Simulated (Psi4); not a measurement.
**SiCl2OF (SMILES [O][Si](F)(Cl)Cl): U-wB97M-V/cc-pVDZ**

What is the vertical ionisation energy of SiCl2OF at U-wB97M-V/cc-pVDZ? 

Program for the calculation: Psi4 1.11.

9 further runs of the same task are left out: 7 that didn't finish, 2 set aside as unsound or not needed.

### Step 1. Starting point

SiCl2OF has 5 atoms, charge 0, and is taken as a doublet. As SMILES, `[O][Si](F)(Cl)Cl`. Geometry: relaxed at PBE0-D4/def2-TZVP.

Bond lengths: O1–Si2 1.643 Å, Si2–F3 1.574 Å, Si2–Cl4 2.012 Å, Si2–Cl5 2.011 Å. Angles: O1–Si2–F3 113.3°, O1–Si2–Cl4 105.6°, O1–Si2–Cl5 107.2°, F3–Si2–Cl4 108.3°, F3–Si2–Cl5 107.9°, Cl4–Si2–Cl5 114.8°.

### Step 2. A single-point energy at U-wB97M-V/cc-pVDZ

The input, job.inp:

```
memory 2200 mb

molecule {
  0 2
  O
  Si 1 1.6431
  F 2 1.573773 1 113.31762
  Cl 2 2.011634 3 108.27432 1 116.75747
  Cl 2 2.011102 3 107.86673 1 -118.46555
  units angstrom
  symmetry c1
  no_reorient
  no_com
}

set reference uks
set puream true
set e_convergence 1e-09
set d_convergence 1e-08
set scf_type pk
set dft_radial_points 99
set dft_spherical_points 590
set maxiter 100

energy("wb97m-v/cc-pVDZ")
```

Launch:

```
psi4 -n 1 job.inp job.out
```

job.out:

```text
[...]
  Running in c1 symmetry.
[...]
  Nuclear repulsion =  367.622602246102758
[...]
  Multiplicity = 2
[...]
  Nalpha       = 33
  Nbeta        = 32
[...]
    Number of basis functions: 82
[...]
   @UKS iter   1: -1384.63691137238197   -1.33142e-01   9.39072e-03 DIIS/ADIIS
[...]
   @UKS iter  23: -1384.98676107085726   -5.68434e-12   3.54822e-09 DIIS
[...]
   @S^2 Observed:                7.527560870E-01
[...]
    Orbital Energies [Eh]
    ---------------------
    Alpha Occupied:
       1A   -101.911825     2A   -101.911203     3A    -66.572679
       4A    -24.948369     5A    -19.443482     6A     -9.679917
       7A     -9.679332     8A     -7.382497     9A     -7.381886
      10A     -7.376709    11A     -7.376071    12A     -7.375963
      13A     -7.375384    14A     -5.589665    15A     -3.904318
      16A     -3.904097    17A     -3.903348    18A     -1.365767
      19A     -1.167283    20A     -0.999819    21A     -0.980201
      22A     -0.693105    23A     -0.610546    24A     -0.606187
      25A     -0.600250    26A     -0.565165    27A     -0.534710
      28A     -0.507676    29A     -0.504984    30A     -0.480110
      31A     -0.458909    32A     -0.455315    33A     -0.448547
[...]
  @UKS Final Energy: -1384.98676107085726
   => Energetics <=
    Nuclear Repulsion Energy =            367.6226022461027583
    One-Electron Energy =               -2646.3529089394314724
    Two-Electron Energy =                 967.2781700005809853
    DFT Exchange-Correlation Energy =     -73.8025745298350984
    Empirical Dispersion Energy =           0.0000000000000000
    VV10 Nonlocal Energy =                  0.2679501517255362
    Total Energy =                      -1384.9867610708572556
[...]
 Multipole Moments:
 ------------------------------------------------------------------------------------
     Multipole            Electronic (a.u.)      Nuclear  (a.u.)        Total (a.u.)
 ------------------------------------------------------------------------------------
 L = 1.  Multiply by 2.5417464519 to convert [e a0] to [Debye]
 Dipole X            :          0.0016549            0.0044154            0.0060703
 Dipole Y            :         -0.2634903            0.4400811            0.1765908
 Dipole Z            :          1.2932250           -1.1124507            0.1807743
 Magnitude           :                                                    0.2527855
[...]
```

Wall time 3.2 min (1 thread of AMD EPYC 7R43 (Zen 3), shared host); peak memory 1.1 GiB.

### Step 3. The singlet cation at the same level

The input, cl2fosi.inp:

```
memory 2200 MB

molecule {
  1 1
  O      1.205200    -1.120900     0.351000
  Si     0.002000    -0.037300     0.071900
  F     -0.944500     0.175500     1.311100
  Cl    -1.088600    -0.815800    -1.428500
  Cl     0.875700     1.725000    -0.347000
  units angstrom
  symmetry c1
}

set {
  basis                cc-pVDZ
  puream               true
  e_convergence        1e-09
  d_convergence        1e-08
  scf_type             pk
  dft_radial_points    99
  dft_spherical_points 590
}

energy_value, wavefunction = energy("wb97m-v", return_wfn=True)
print_variables()
```

Launch:

```
psi4 -n 1 cl2fosi.inp cl2fosi.out
```

cl2fosi.out:

```text
[...]
  Running in c1 symmetry.
[...]
  Nuclear repulsion =  367.622626733640175
[...]
  Multiplicity = 1
[...]
  Nalpha       = 32
  Nbeta        = 32
[...]
    Number of basis functions: 82
[...]
   @RKS iter   1: -1384.14508552823918    3.58685e-01   9.31332e-03 DIIS/ADIIS
[...]
   @RKS iter  27: -1384.48876427397886   -1.27329e-11   9.06017e-09 DIIS
[...]
    Orbital Energies [Eh]
    ---------------------
    Doubly Occupied:
       1A   -102.185652     2A   -102.180031     3A    -66.808238
       4A    -25.150356     5A    -19.749383     6A     -9.950511
       7A     -9.945066     8A     -7.653101     9A     -7.649335
      10A     -7.647499    11A     -7.644566    12A     -7.643911
      13A     -7.639225    14A     -5.825180    15A     -4.139704
      16A     -4.139595    17A     -4.139189    18A     -1.565263
      19A     -1.415670    20A     -1.247056    21A     -1.227909
      22A     -0.915649    23A     -0.830625    24A     -0.822507
      25A     -0.818375    26A     -0.762173    27A     -0.753668
      28A     -0.751437    29A     -0.714109    30A     -0.706862
      31A     -0.689574    32A     -0.687825
[...]
  @RKS Final Energy: -1384.48876427397886
   => Energetics <=
    Nuclear Repulsion Energy =            367.6226267336401747
    One-Electron Energy =               -2630.1713485630111791
    Two-Electron Energy =                 951.3470422261033264
    DFT Exchange-Correlation Energy =     -73.5522835755691062
    Empirical Dispersion Energy =           0.0000000000000000
    VV10 Nonlocal Energy =                  0.2651989048581754
    Total Energy =                      -1384.4887642739786315
[...]
 Multipole Moments:
 ------------------------------------------------------------------------------------
     Multipole            Electronic (a.u.)      Nuclear  (a.u.)        Total (a.u.)
 ------------------------------------------------------------------------------------
 L = 1.  Multiply by 2.5417464519 to convert [e a0] to [Debye]
 Dipole X            :         -0.6973401            0.9665357            0.2691956
 Dipole Y            :          0.7017619           -0.6700826            0.0316794
 Dipole Z            :         -0.4664086           -0.2191697           -0.6855782
 Magnitude           :                                                    0.7372160
[...]
```

It took 3.6 min on 1 thread of AMD EPYC 7R43 (Zen 3), shared host; peak memory 1.1 GiB.

### Step 4. Outcome

At U-wB97M-V/cc-pVDZ:

| quantity | value |
| --- | --- |
| doublet SiCl2OF: total energy | -1384.98676 Eh |
| doublet SiCl2OF: dipole moment | 0.64 D |
| doublet SiCl2OF: HOMO energy (highest over α and β) | -12.09 eV |
| doublet SiCl2OF: LUMO energy (lowest over α and β) | -3.31 eV |
| doublet SiCl2OF: ⟨S²⟩ | 0.753 |
| singlet cation: total energy | -1384.48876 Eh |
| singlet cation: HOMO energy | -18.72 eV |
| singlet cation: LUMO energy | -13.10 eV |
| singlet cation: HOMO–LUMO gap | 5.61 eV |
| vertical ionisation energy (to the singlet cation) | 13.551 eV |

The vertical ionisation energy comes to 13.55 eV (312 kcal/mol). Only the singlet of the ionised species was computed; a triplet could lie lower.
